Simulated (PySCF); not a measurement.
# Cl5FeHS (-3): ligand-field states, spin distribution, part 2 of 2

PySCF 2.14.0. Atoms count from 0.

## 3. Spin distribution: unrestricted DFT, spin states

What the job is given:

```
{"job": {"kind": "spin", "xc": "BP86"}, "charge": -3, "metal": "Fe", "open_shell": "d5"}
Fe     0.000000     0.000000     0.000000
S      2.928350    -0.261333    -0.003937
H      2.332494    -1.449116     0.002271
Cl    -2.315195    -0.144241    -0.001546
Cl     0.216161     2.319839    -0.003096
Cl     0.337021    -2.800405    -0.004223
Cl     0.272017    -0.213040     2.483613
Cl     0.274211    -0.213857    -2.487993
```

Method: unrestricted DFT energies of the spin multiplicities at one geometry, beside CASSCF and NEVPT2 of the metal shell.

Log:

```text
multiplicity 6
final grid: 89104 points
cycle   1  E = -3974.4879474475  dE =  6.270e+00  |g| = 4.280e+00  |ddm| = 2.177e+00
cycle   2  E = -3901.7998465936  dE =  7.269e+01  |g| = 7.056e+00  |ddm| = 2.433e+01
cycle   3  E = -3966.5950092831  dE = -6.480e+01  |g| = 6.729e+00  |ddm| = 2.432e+01
cycle   4  E = -3966.6476697299  dE = -5.266e-02  |g| = 6.674e+00  |ddm| = 1.706e+00
cycle   5  E = -3967.2084227845  dE = -5.608e-01  |g| = 6.575e+00  |ddm| = 4.473e-01
cycle   6  E = -3967.0213603845  dE =  1.871e-01  |g| = 6.607e+00  |ddm| = 5.848e-01
cycle   7  E = -3966.9946945524  dE =  2.667e-02  |g| = 6.651e+00  |ddm| = 1.208e+00
cycle   8  E = -3967.0493887844  dE = -5.469e-02  |g| = 6.638e+00  |ddm| = 8.414e-01
cycle   9  E = -3966.9022113058  dE =  1.472e-01  |g| = 6.665e+00  |ddm| = 3.099e-01
cycle  10  E = -3937.8814647743  dE =  2.902e+01  |g| = 1.110e+01  |ddm| = 5.929e+00
cycle  11  E = -3896.3261495376  dE =  4.156e+01  |g| = 7.663e+00  |ddm| = 2.236e+01
cycle  12  E = -3948.0441022809  dE = -5.172e+01  |g| = 9.372e+00  |ddm| = 2.213e+01
cycle  13  E = -3936.5860746889  dE =  1.146e+01  |g| = 1.076e+01  |ddm| = 2.910e+00
cycle  14  E = -3937.6616099237  dE = -1.076e+00  |g| = 1.064e+01  |ddm| = 2.988e-01
cycle  15  E = -3937.9725552753  dE = -3.109e-01  |g| = 1.072e+01  |ddm| = 1.430e+00
cycle  16  E = -3937.1072001717  dE =  8.654e-01  |g| = 1.080e+01  |ddm| = 9.409e-01
cycle  17  E = -3937.1031622349  dE =  4.038e-03  |g| = 1.079e+01  |ddm| = 1.687e+00
cycle  18  E = -3901.3363923780  dE =  3.577e+01  |g| = 1.586e+01  |ddm| = 5.779e+00
cycle  19  E = -3897.3569391909  dE =  3.979e+00  |g| = 1.617e+01  |ddm| = 1.189e+00
cycle  20  E = -3784.7720378625  dE =  1.126e+02  |g| = 8.133e+00  |ddm| = 2.174e+01
cycle  21  E = -3853.4860921233  dE = -6.871e+01  |g| = 1.789e+01  |ddm| = 2.335e+01
cycle  22  E = -3851.7148534671  dE =  1.771e+00  |g| = 1.803e+01  |ddm| = 1.424e+00
cycle  23  E = -3849.1001410186  dE =  2.615e+00  |g| = 1.814e+01  |ddm| = 1.874e+00
cycle  24  E = -3849.6081179002  dE = -5.080e-01  |g| = 1.814e+01  |ddm| = 2.161e-01
cycle  25  E = -3849.1586343562  dE =  4.495e-01  |g| = 1.808e+01  |ddm| = 6.055e-01
cycle  26  E = -3752.5200309058  dE =  9.664e+01  |g| = 1.905e+01  |ddm| = 1.416e+01
cycle  27  E = -3807.9638856367  dE = -5.544e+01  |g| = 1.860e+01  |ddm| = 7.929e+00
cycle  28  E = -3772.6990484140  dE =  3.526e+01  |g| = 1.994e+01  |ddm| = 6.873e+00
cycle  29  E = -3751.3422933267  dE =  2.136e+01  |g| = 8.562e+00  |ddm| = 3.286e+01
cycle  30  E = -3676.0816334142  dE =  7.526e+01  |g| = 2.150e+01  |ddm| = 3.458e+01
cycle  31  E = -3749.2518414424  dE = -7.317e+01  |g| = 1.889e+01  |ddm| = 5.320e+00
cycle  32  E = -3750.9383449824  dE = -1.687e+00  |g| = 1.878e+01  |ddm| = 5.874e-01
cycle  33  E = -3750.8993056067  dE =  3.904e-02  |g| = 1.878e+01  |ddm| = 3.300e-02
cycle  34  E = -3661.9395511527  dE =  8.896e+01  |g| = 2.105e+01  |ddm| = 5.529e+00
cycle  35  E = -3659.4119174866  dE =  2.528e+00  |g| = 2.109e+01  |ddm| = 4.431e-01
cycle  36  E = -3657.7418299897  dE =  1.670e+00  |g| = 2.110e+01  |ddm| = 1.071e+00
cycle  37  E = -3636.3313061969  dE =  2.141e+01  |g| = 2.080e+01  |ddm| = 4.798e+00
cycle  38  E = -3738.5264599138  dE = -1.022e+02  |g| = 8.744e+00  |ddm| = 3.483e+01
cycle  39  E = -3643.0441762920  dE =  9.548e+01  |g| = 2.048e+01  |ddm| = 3.476e+01
cycle  40  E = -3719.6614198730  dE = -7.662e+01  |g| = 1.947e+01  |ddm| = 3.252e+00
SCF not converged, last energy = -3719.6614198730
restart with level shift 0.25
final grid: 89104 points
cycle   1  E = -3980.7642208495  dE = -6.764e-03  |g| = 6.499e-01  |ddm| = 6.873e-01
cycle   2  E = -3980.4182024180  dE =  3.460e-01  |g| = 1.354e+00  |ddm| = 9.041e-01
cycle   3  E = -3980.7913538118  dE = -3.732e-01  |g| = 4.521e-01  |ddm| = 3.537e-01
cycle   4  E = -3980.8718234073  dE = -8.047e-02  |g| = 6.872e-02  |ddm| = 2.429e-01
cycle   5  E = -3980.8759684138  dE = -4.145e-03  |g| = 3.447e-02  |ddm| = 7.861e-02
cycle   6  E = -3980.8765660789  dE = -5.977e-04  |g| = 1.841e-02  |ddm| = 3.686e-02
cycle   7  E = -3980.8767747740  dE = -2.087e-04  |g| = 1.063e-02  |ddm| = 2.212e-02
cycle   8  E = -3980.8768649037  dE = -9.013e-05  |g| = 3.995e-03  |ddm| = 1.469e-02
cycle   9  E = -3980.8769002737  dE = -3.537e-05  |g| = 3.775e-03  |ddm| = 9.899e-03
cycle  10  E = -3980.8769147945  dE = -1.452e-05  |g| = 5.915e-03  |ddm| = 7.014e-03
...
cycle  17  E = -3980.8769687741  dE = -1.357e-06  |g| = 3.174e-03  |ddm| = 2.388e-03
cycle  18  E = -3980.8769707988  dE = -2.025e-06  |g| = 3.168e-03  |ddm| = 1.965e-03
cycle  19  E = -3980.8769726916  dE = -1.893e-06  |g| = 3.084e-03  |ddm| = 1.795e-03
cycle  20  E = -3980.8769750851  dE = -2.394e-06  |g| = 2.660e-03  |ddm| = 1.651e-03
cycle  21  E = -3980.8769767100  dE = -1.625e-06  |g| = 2.481e-03  |ddm| = 1.560e-03
cycle  22  E = -3980.8769792162  dE = -2.506e-06  |g| = 1.614e-03  |ddm| = 1.600e-03
cycle  23  E = -3980.8769807235  dE = -1.507e-06  |g| = 1.126e-03  |ddm| = 1.394e-03
cycle  24  E = -3980.8769817921  dE = -1.069e-06  |g| = 8.475e-04  |ddm| = 1.277e-03
cycle  25  E = -3980.8769824499  dE = -6.578e-07  |g| = 8.923e-04  |ddm| = 1.179e-03
level shift removed, Fock matrix diagonalised once more
converged SCF energy = -3980.8769824499
multiplicity 2
final grid: 89104 points
cycle   1  E = -3975.3778278737  dE =  5.286e+00  |g| = 3.798e+00  |ddm| = 2.121e+00
cycle   2  E = -3890.7035154592  dE =  8.467e+01  |g| = 7.931e+00  |ddm| = 1.083e+01
cycle   3  E = -3973.9970840538  dE = -8.329e+01  |g| = 3.930e+00  |ddm| = 1.091e+01
cycle   4  E = -3976.3639640282  dE = -2.367e+00  |g| = 3.428e+00  |ddm| = 1.155e+00
cycle   5  E = -3972.3739211307  dE =  3.990e+00  |g| = 4.417e+00  |ddm| = 2.405e+00
cycle   6  E = -3973.5205686821  dE = -1.147e+00  |g| = 4.200e+00  |ddm| = 2.385e+00
cycle   7  E = -3972.7212398779  dE =  7.993e-01  |g| = 4.538e+00  |ddm| = 1.198e+00
cycle   8  E = -3972.8815082639  dE = -1.603e-01  |g| = 4.493e+00  |ddm| = 1.637e-01
cycle   9  E = -3972.8864404338  dE = -4.932e-03  |g| = 4.535e+00  |ddm| = 1.731e-01
cycle  10  E = -3975.5236398215  dE = -2.637e+00  |g| = 3.907e+00  |ddm| = 1.177e+00
cycle  11  E = -3959.2456211355  dE =  1.628e+01  |g| = 5.870e+00  |ddm| = 1.697e+01
cycle  12  E = -3977.7948777204  dE = -1.855e+01  |g| = 3.070e+00  |ddm| = 1.697e+01
cycle  13  E = -3976.0983559933  dE =  1.697e+00  |g| = 3.300e+00  |ddm| = 2.534e+00
cycle  14  E = -3980.7300299588  dE = -4.632e+00  |g| = 3.839e-01  |ddm| = 1.979e+00
cycle  15  E = -3978.9851784533  dE =  1.745e+00  |g| = 2.441e+00  |ddm| = 1.868e+00
cycle  16  E = -3979.4590860572  dE = -4.739e-01  |g| = 2.125e+00  |ddm| = 1.190e+00
cycle  17  E = -3979.2535759667  dE =  2.055e-01  |g| = 2.255e+00  |ddm| = 1.126e+00
cycle  18  E = -3979.8090756363  dE = -5.555e-01  |g| = 1.837e+00  |ddm| = 1.127e+00
cycle  19  E = -3979.9595765440  dE = -1.505e-01  |g| = 1.716e+00  |ddm| = 4.910e-01
cycle  20  E = -3980.4646598447  dE = -5.051e-01  |g| = 1.026e+00  |ddm| = 5.279e-01
cycle  21  E = -3980.8218419997  dE = -3.572e-01  |g| = 1.142e-01  |ddm| = 9.032e-01
cycle  22  E = -3980.8254546893  dE = -3.613e-03  |g| = 1.333e-01  |ddm| = 4.398e-01
cycle  23  E = -3980.8310750457  dE = -5.620e-03  |g| = 1.044e-01  |ddm| = 2.215e-01
cycle  24  E = -3980.8348385936  dE = -3.764e-03  |g| = 2.313e-02  |ddm| = 8.536e-02
cycle  25  E = -3980.8353286850  dE = -4.901e-04  |g| = 1.369e-02  |ddm| = 7.054e-02
cycle  26  E = -3980.8354827199  dE = -1.540e-04  |g| = 5.985e-03  |ddm| = 4.280e-02
cycle  27  E = -3980.8355142361  dE = -3.152e-05  |g| = 5.984e-03  |ddm| = 2.727e-02
cycle  28  E = -3980.8355406776  dE = -2.644e-05  |g| = 1.657e-03  |ddm| = 1.106e-02
cycle  29  E = -3980.8355519761  dE = -1.130e-05  |g| = 1.600e-03  |ddm| = 9.414e-03
cycle  30  E = -3980.8355670893  dE = -1.511e-05  |g| = 1.471e-03  |ddm| = 1.175e-02
cycle  31  E = -3980.8355705804  dE = -3.491e-06  |g| = 1.507e-03  |ddm| = 3.052e-03
cycle  32  E = -3980.8355445472  dE =  2.603e-05  |g| = 1.496e-03  |ddm| = 2.354e-02
cycle  33  E = -3980.8355394473  dE =  5.100e-06  |g| = 1.985e-03  |ddm| = 1.627e-02
cycle  34  E = -3980.8355437450  dE = -4.298e-06  |g| = 1.860e-03  |ddm| = 1.969e-02
cycle  35  E = -3980.8355479756  dE = -4.231e-06  |g| = 1.028e-03  |ddm| = 6.847e-03
cycle  36  E = -3980.8355538726  dE = -5.897e-06  |g| = 5.729e-04  |ddm| = 1.180e-02
cycle  37  E = -3980.8355586955  dE = -4.823e-06  |g| = 7.911e-04  |ddm| = 1.389e-02
cycle  38  E = -3980.8355619653  dE = -3.270e-06  |g| = 7.509e-04  |ddm| = 1.661e-02
cycle  39  E = -3980.8355627128  dE = -7.475e-07  |g| = 2.466e-04  |ddm| = 6.863e-03
converged SCF energy = -3980.8355627128
```

Wall time 1.9 min (1 thread of Arm Neoverse V1, shared host); peak memory 0.77 GiB.

Warnings kept with the result: spin contamination in a lower multiplicity.

## 4. Spin distribution: unrestricted DFT, spin states

The job, as its differences from that of step 3:

```diff
@@ -1,2 +1,2 @@
-{"job": {"kind": "spin", "xc": "BP86"}, "charge": -3, "metal": "Fe", "open_shell": "d5"}
+{"job": {"kind": "spin", "xc": "wB97X"}, "charge": -3, "metal": "Fe", "open_shell": "d5"}
 Fe     0.000000     0.000000     0.000000
```

With the program's defaults for keys left out, this is: unrestricted DFT energies of the spin multiplicities at one geometry, beside CASSCF and NEVPT2 of the metal shell.

Log:

```text
multiplicity 6
final grid: 89104 points
cycle   1  E = -3980.3878321147  dE = -3.089e-02  |g| = 2.766e-01  |ddm| = 4.188e-01
cycle   2  E = -3980.3570212465  dE =  3.081e-02  |g| = 4.501e-01  |ddm| = 3.639e-01
cycle   3  E = -3980.4089394862  dE = -5.192e-02  |g| = 2.196e-02  |ddm| = 2.195e-01
cycle   4  E = -3980.4094323348  dE = -4.928e-04  |g| = 1.814e-02  |ddm| = 3.852e-02
cycle   5  E = -3980.4097470704  dE = -3.147e-04  |g| = 5.361e-03  |ddm| = 3.451e-02
cycle   6  E = -3980.4098658290  dE = -1.188e-04  |g| = 3.183e-03  |ddm| = 2.269e-02
cycle   7  E = -3980.4099439019  dE = -7.807e-05  |g| = 1.886e-03  |ddm| = 2.207e-02
cycle   8  E = -3980.4099866721  dE = -4.277e-05  |g| = 1.390e-03  |ddm| = 2.227e-02
cycle   9  E = -3980.4099959848  dE = -9.313e-06  |g| = 3.813e-04  |ddm| = 1.157e-02
cycle  10  E = -3980.4099971922  dE = -1.207e-06  |g| = 2.396e-04  |ddm| = 3.219e-03
cycle  11  E = -3980.4099975317  dE = -3.394e-07  |g| = 8.730e-05  |ddm| = 1.855e-03
converged SCF energy = -3980.4099975317
multiplicity 2
final grid: 89104 points
cycle   1  E = -3980.3086449338  dE = -6.412e-02  |g| = 2.167e-01  |ddm| = 4.502e-01
cycle   2  E = -3980.2611270802  dE =  4.752e-02  |g| = 4.909e-01  |ddm| = 3.407e-01
cycle   3  E = -3980.3261266383  dE = -6.500e-02  |g| = 4.350e-02  |ddm| = 2.259e-01
cycle   4  E = -3980.3271702123  dE = -1.044e-03  |g| = 3.648e-02  |ddm| = 5.342e-02
cycle   5  E = -3980.3279830092  dE = -8.128e-04  |g| = 1.044e-02  |ddm| = 3.901e-02
cycle   6  E = -3980.3283793396  dE = -3.963e-04  |g| = 9.143e-03  |ddm| = 2.784e-02
cycle   7  E = -3980.3285869072  dE = -2.076e-04  |g| = 9.087e-03  |ddm| = 1.443e-02
cycle   8  E = -3980.3279387018  dE =  6.482e-04  |g| = 8.367e-03  |ddm| = 4.807e-02
cycle   9  E = -3980.3262688851  dE =  1.670e-03  |g| = 2.333e-02  |ddm| = 1.683e-01
cycle  10  E = -3980.3262637679  dE =  5.117e-06  |g| = 2.439e-02  |ddm| = 3.746e-03
[... 20 cycles left out ...]
cycle  31  E = -3980.3255825224  dE = -1.231e-06  |g| = 1.389e-03  |ddm| = 2.057e-03
cycle  32  E = -3980.3255943280  dE = -1.181e-05  |g| = 1.386e-03  |ddm| = 4.430e-03
cycle  33  E = -3980.3255859903  dE =  8.338e-06  |g| = 1.379e-03  |ddm| = 3.379e-03
cycle  34  E = -3980.3255509386  dE =  3.505e-05  |g| = 1.406e-03  |ddm| = 1.438e-02
cycle  35  E = -3980.3254538460  dE =  9.709e-05  |g| = 1.454e-03  |ddm| = 4.180e-02
cycle  36  E = -3980.3254730066  dE = -1.916e-05  |g| = 1.372e-03  |ddm| = 7.972e-03
cycle  37  E = -3980.3254663217  dE =  6.685e-06  |g| = 1.429e-03  |ddm| = 8.016e-03
cycle  38  E = -3980.3254234390  dE =  4.288e-05  |g| = 1.461e-03  |ddm| = 1.840e-02
cycle  39  E = -3980.3253691251  dE =  5.431e-05  |g| = 1.568e-03  |ddm| = 2.229e-02
cycle  40  E = -3980.3253611198  dE =  8.005e-06  |g| = 1.517e-03  |ddm| = 3.553e-03
SCF not converged, last energy = -3980.3253611198
restart with level shift 0.25
final grid: 89104 points
cycle   1  E = -3980.3089664468  dE = -6.444e-02  |g| = 1.028e-01  |ddm| = 3.329e-01
cycle   2  E = -3980.3203064249  dE = -1.134e-02  |g| = 5.977e-02  |ddm| = 1.357e-01
cycle   3  E = -3980.3236334615  dE = -3.327e-03  |g| = 7.448e-02  |ddm| = 7.769e-02
cycle   4  E = -3980.3264624949  dE = -2.829e-03  |g| = 1.699e-02  |ddm| = 6.956e-02
cycle   5  E = -3980.3271976395  dE = -7.351e-04  |g| = 9.896e-03  |ddm| = 3.943e-02
cycle   6  E = -3980.3276140909  dE = -4.165e-04  |g| = 8.285e-03  |ddm| = 2.633e-02
cycle   7  E = -3980.3280026955  dE = -3.886e-04  |g| = 7.837e-03  |ddm| = 2.696e-02
cycle   8  E = -3980.3283470889  dE = -3.444e-04  |g| = 7.437e-03  |ddm| = 2.407e-02
cycle   9  E = -3980.3285093504  dE = -1.623e-04  |g| = 7.695e-03  |ddm| = 1.170e-02
cycle  10  E = -3980.3286152298  dE = -1.059e-04  |g| = 8.267e-03  |ddm| = 7.663e-03
...
cycle  51  E = -3980.3260463536  dE = -9.378e-06  |g| = 1.981e-03  |ddm| = 4.431e-03
cycle  52  E = -3980.3260501509  dE = -3.797e-06  |g| = 1.994e-03  |ddm| = 4.607e-03
cycle  53  E = -3980.3260514639  dE = -1.313e-06  |g| = 1.908e-03  |ddm| = 2.326e-03
cycle  54  E = -3980.3260617324  dE = -1.027e-05  |g| = 1.922e-03  |ddm| = 5.165e-03
cycle  55  E = -3980.3260569654  dE =  4.767e-06  |g| = 1.932e-03  |ddm| = 3.555e-03
cycle  56  E = -3980.3260692655  dE = -1.230e-05  |g| = 1.872e-03  |ddm| = 4.226e-03
cycle  57  E = -3980.3260770032  dE = -7.738e-06  |g| = 1.881e-03  |ddm| = 2.923e-03
cycle  58  E = -3980.3260664014  dE =  1.060e-05  |g| = 1.931e-03  |ddm| = 2.657e-03
cycle  59  E = -3980.3260599953  dE =  6.406e-06  |g| = 1.931e-03  |ddm| = 2.087e-03
cycle  60  E = -3980.3260575378  dE =  2.458e-06  |g| = 1.926e-03  |ddm| = 2.196e-03
SCF not converged, last energy = -3980.3260575378
```

It took 3.8 min on 1 thread of Arm Neoverse V1, shared host; peak memory 0.86 GiB.

Diagnosis: The job runs 3 SCFs, and not all converged: the worst ends at a gradient of 1.9e-03 after 60 cycles. Numbers from the part that failed are no properties of the molecule.

## 5. Results

What follows sums up all 2 parts.

| quantity | value |
| --- | --- |
| spin-orbit constant ζ (step 2, state-averaged CASSCF in water) | 417 cm⁻¹ |
| ground multiplicity, μ(eff) at 300 K (step 2, 6 donors at 2.32 to 2.94 Å) | 6, 5.92 μB |
| runs | 1 failed, 0 ended on unsound input |

What this shows: In step 2, χT goes from 4.38 at 2 K to 4.38 cm³ K/mol at 300 K: nearly flat, so one level governs the whole range. The geometry comes from tight binding, which is rough for metal atoms, and these values hang on it.
